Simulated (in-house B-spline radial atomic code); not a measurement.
# Mn²²⁺: excited configurations

How much energy does it take to promote electrons of Mn²²⁺ to other shells? Each configuration is solved by itself and compared with the reference.

Method: Dirac-Hartree-Fock, average of configuration, Fermi nucleus, basis-set limit. Code: in-house B-spline radial atomic code version 1.

### Step 1. The atom as given

```
element       : manganese (Z = 25)
charge        : +22
electrons     : 3
configuration : [He] 2s1
Hamiltonian   : Dirac-Coulomb
nucleus       : Fermi, rms radius 3.706 fm
```

The outer shells:

[He] 2s1
```
[He] core
2s [↑ ]
```

The boxes draw the filling by Hund's rule, which heavy ions in jj coupling don't follow; these runs average over all states of the configuration.

Input settings:

```ini
Z = 25
electrons = 3.0
configuration = [He] 2s1
hamiltonian = dirac
method = hf
spin_polarised = False
nucleus = fermi
rms_radius = 3.7057
mass_number = 55
atomic_mass = 54.93804304
speed_of_light = 137.035999084
```

The reference is known from an earlier run: -683.690344 hartree in all. Up to eight levels, counted from the top:

```
orbital  occupation  energy (eV)  <r> (bohr)
  1s1/2           2     -8019.21     0.06030
  2s1/2           1     -1880.62      0.2498
```

### Step 2. Run with [He] 3s1

Settings: those of step 1 with these lines changed.

```diff
@@ -2,3 +2,3 @@
 electrons = 3.0
-configuration = [He] 2s1
+configuration = [He] 3s1
 hamiltonian = dirac
```

From the run's result record (rounded, not every field):

```text
{
  "status": "converged",
  "scf [iteration, energy, orbital gradient]": [
    [1, -643.272381546, 1.88],
    [2, -644.853283653, 0.00721],
    [3, -644.853300648, 0.00364],
    [4, -644.853304947, 0.00184],
    [5, -644.853306403, 1.99e-05],
    [6, -644.853306404, 3.32e-08]
  ],
  "energy [hartree]": {"total": -644.853306404, "kinetic": 655.691558705, "nuclear": -1320.72849816, "coulomb": 35.9065437398, "exact_exchange": -15.7229106902},
  "breit [hartree]": {"gaunt": 0.2079581, "retardation": -0.0007085184, "frequency_dependence": 1.273717e-05},
  "qed [hartree]": {"self_energy": 0.2729094, "uehling": -0.02284374, "wichmann_kroll": 0.0001293113},
  "recoil [hartree]": 0.006439137,
  "total_with_corrections [hartree]": -644.389410006,
  "orbitals [hartree, bohr; first row names the columns]": [
    ["name", "occ", "eps", "<r>"],
    ["1s1/2", 2.0, -297.1978, 0.060259],
    ["3s1/2", 1.0, -30.274069, 0.56972]
  ],
  "sum_r [bohr^k]": {"-1": 52.82926, "1": 0.6902408, "2": 0.3786366},
  "energy_minus_base [hartree]": 38.8370376,
  "energy_minus_base_with_corrections [hartree]": 38.8133513
}
```

Run time: 0.1 s. Hardware: 1 thread, shared host.

energy_minus_base is the energy less that of the reference run.

### Step 3. Configuration [He] 6s1

Settings: those of step 2 with these lines changed.

```diff
@@ -2,3 +2,3 @@
 electrons = 3.0
-configuration = [He] 3s1
+configuration = [He] 6s1
 hamiltonian = dirac
```

From the record:

```text
{
  "status": "converged",
  "scf [iteration, energy, orbital gradient]": [
    [1, -620.438333965, 1.84],
    [2, -622.038563887, 0.0185],
    [3, -622.038633105, 0.00936],
    [4, -622.038650813, 0.00474],
    [5, -622.038656895, 6.56e-05],
    [6, -622.038656895, 1.92e-07]
  ],
  "energy [hartree]": {"total": -622.038656895, "kinetic": 632.463957404, "nuclear": -1271.31190457, "coulomb": 32.4163395534, "exact_exchange": -15.6070492875},
  "breit [hartree]": {"gaunt": 0.2029107, "retardation": -8.916697e-05, "frequency_dependence": 1.748211e-06},
  "qed [hartree]": {"self_energy": 0.2686654, "uehling": -0.0225201, "wichmann_kroll": 0.0001274848},
  "recoil [hartree]": 0.006211323,
  "total_with_corrections [hartree]": -621.583349508,
  "orbitals [hartree, bohr; first row names the columns]": [
    ["name", "occ", "eps", "<r>"],
    ["1s1/2", 2.0, -298.88498, 0.060249],
    ["6s1/2", 1.0, -7.459403, 2.3122]
  ],
  "sum_r [bohr^k]": {"-1": 50.8526, "1": 2.432735, "2": 5.984223},
  "energy_minus_base [hartree]": 61.6516872,
  "energy_minus_base_with_corrections [hartree]": 61.6194118
}
```

It took 0.16 s on 1 thread, shared host.

### Step 4. Configuration [He] 6p1

Settings: those of step 3 with these lines changed.

```diff
@@ -2,3 +2,3 @@
 electrons = 3.0
-configuration = [He] 6s1
+configuration = [He] 6p1
 hamiltonian = dirac
```

From the record:

```text
{
  "status": "converged",
  "scf [iteration, energy, orbital gradient]": [
    [1, -620.36770421, 1.83],
    [2, -621.969122745, 0.0223],
    [3, -621.969226922, 0.0113],
    [4, -621.969253676, 0.00576],
    [5, -621.969262913, 9.26e-05],
    [6, -621.969262915, 2.89e-07],
    [7, -621.969262915, 6.78e-10]
  ],
  "energy [hartree]": {"total": -621.969262915, "kinetic": 632.365550602, "nuclear": -1271.19183966, "coulomb": 32.4599914017, "exact_exchange": -15.6029652542},
  "breit [hartree]": {"gaunt": 0.2031659, "retardation": -0.0002278822, "frequency_dependence": -6.459982e-06},
  "qed [hartree]": {"self_energy": 0.2680756, "uehling": -0.02247359, "wichmann_kroll": 0.0001272227},
  "recoil [hartree]": 0.006199675,
  "total_with_corrections [hartree]": -621.514402451,
  "orbitals [hartree, bohr; first row names the columns]": [
    ["name", "occ", "eps", "<r>"],
    ["1s1/2", 2.0, -298.86111, 0.06025],
    ["6p1/2", 0.33333, -7.4025655, 2.2863],
    ["6p3/2", 0.66667, -7.383732, 2.2923]
  ],
  "sum_r [bohr^k]": {"-1": 50.8478, "1": 2.410832, "2": 5.89334},
  "energy_minus_base [hartree]": 61.7210811,
  "energy_minus_base_with_corrections [hartree]": 61.6883589
}
```

It took 0.44 s on 1 thread, shared host.

### Step 5. Configuration [He] 6d1

Settings: those of step 4 with these lines changed.

```diff
@@ -2,3 +2,3 @@
 electrons = 3.0
-configuration = [He] 6p1
+configuration = [He] 6d1
 hamiltonian = dirac
```

From the record:

```text
{
  "status": "converged",
  "scf [iteration, energy, orbital gradient]": [
    [1, -620.334333867, 1.83],
    [2, -621.937257652, 0.0224],
    [3, -621.937361733, 0.0114],
    [4, -621.937388462, 0.00578],
    [5, -621.937397691, 9.28e-05],
    [6, -621.937397693, 2.95e-07],
    [7, -621.937397693, 6.82e-10]
  ],
  "energy [hartree]": {"total": -621.937397693, "kinetic": 632.313798218, "nuclear": -1271.12332456, "coulomb": 32.4647823951, "exact_exchange": -15.5926537478},
  "breit [hartree]": {"gaunt": 0.2022638, "retardation": -1.08744e-05, "frequency_dependence": 9.848417e-07},
  "qed [hartree]": {"self_energy": 0.2680748, "uehling": -0.02247468, "wichmann_kroll": 0.0001272285},
  "recoil [hartree]": 0.006210312,
  "total_with_corrections [hartree]": -621.483206059,
  "orbitals [hartree, bohr; first row names the columns]": [
    ["name", "occ", "eps", "<r>"],
    ["1s1/2", 2.0, -298.85356, 0.060248],
    ["6d3/2", 0.4, -7.3616303, 2.2123],
    ["6d5/2", 0.6, -7.3558192, 2.2142]
  ],
  "sum_r [bohr^k]": {"-1": 50.84506, "1": 2.33396, "2": 5.537407},
  "energy_minus_base [hartree]": 61.7529464,
  "energy_minus_base_with_corrections [hartree]": 61.7195553
}
```

It took 0.43 s on 1 thread, shared host.

### Step 6. Run with [He] 5f1

Settings: those of step 5 with these lines changed.

```diff
@@ -2,3 +2,3 @@
 electrons = 3.0
-configuration = [He] 6d1
+configuration = [He] 5f1
 hamiltonian = dirac
```

From the record:

```text
{
  "status": "converged",
  "scf [iteration, energy, orbital gradient]": [
    [1, -623.564035379, 1.83],
    [2, -625.167257066, 0.0224],
    [3, -625.167361049, 0.0114],
    [4, -625.167387753, 0.00578],
    [5, -625.167396973, 9.27e-05],
    [6, -625.167396974, 2.95e-07],
    [7, -625.167396974, 3.26e-09]
  ],
  "energy [hartree]": {"total": -625.167396974, "kinetic": 635.540977933, "nuclear": -1278.14312662, "coulomb": 33.0267256373, "exact_exchange": -15.5919739248},
  "breit [hartree]": {"gaunt": 0.2022168, "retardation": -2.986088e-07, "frequency_dependence": 1.757687e-08},
  "qed [hartree]": {"self_energy": 0.2680731, "uehling": -0.02247484, "wichmann_kroll": 0.0001272294},
  "recoil [hartree]": 0.006242564,
  "total_with_corrections [hartree]": -624.71321241,
  "orbitals [hartree, bohr; first row names the columns]": [
    ["name", "occ", "eps", "<r>"],
    ["1s1/2", 2.0, -298.57225, 0.060248],
    ["5f5/2", 0.42857, -10.590989, 1.3675],
    ["5f7/2", 0.57143, -10.586008, 1.3684]
  ],
  "sum_r [bohr^k]": {"-1": 51.12585, "1": 1.488503, "2": 2.13189},
  "energy_minus_base [hartree]": 58.5229471,
  "energy_minus_base_with_corrections [hartree]": 58.4895489
}
```

Wall time 0.26 s (1 thread, shared host).

### Step 7. The excitation energies

| net move | configuration | energy above the reference (eV) | with Breit, QED, recoil (eV) | largest <r> (bohr) |
| --- | --- | --- | --- | --- |
| 2s → 3s | [He] 3s1 | 1056.81 | 1056.17 | 0.570 |
| 2s → 5f | [He] 5f1 | 1592.49 | 1591.58 | 1.37 |
| 2s → 6s | [He] 6s1 | 1677.63 | 1676.75 | 2.31 |
| 2s → 6p | [He] 6p1 | 1679.52 | 1678.63 | 2.29 |
| 2s → 6d | [He] 6d1 | 1680.38 | 1679.47 | 2.21 |

Quantum defects of the promoted electron, δ = n − ζ/√(−2ε) with ζ = 23 and ε its orbital energy in hartree:

| promotion | δ |
| --- | --- |
| 2s → 3s | 0.044 |
| 2s → 5f | 0.002 |
| 2s → 6s | 0.045 |
| 2s → 6p | 0.017 |
| 2s → 6d | 0.004 |

What this shows: At the bottom stands 2s → 3s (1056.81 eV), at the top 2s → 6d (1680.38 eV). Of those tabulated, the defect is largest for 6s (0.05) and least for 5f (0.00); at this charge much of the defect is relativistic. These are averages over configurations, without correlation, not spectroscopic levels.
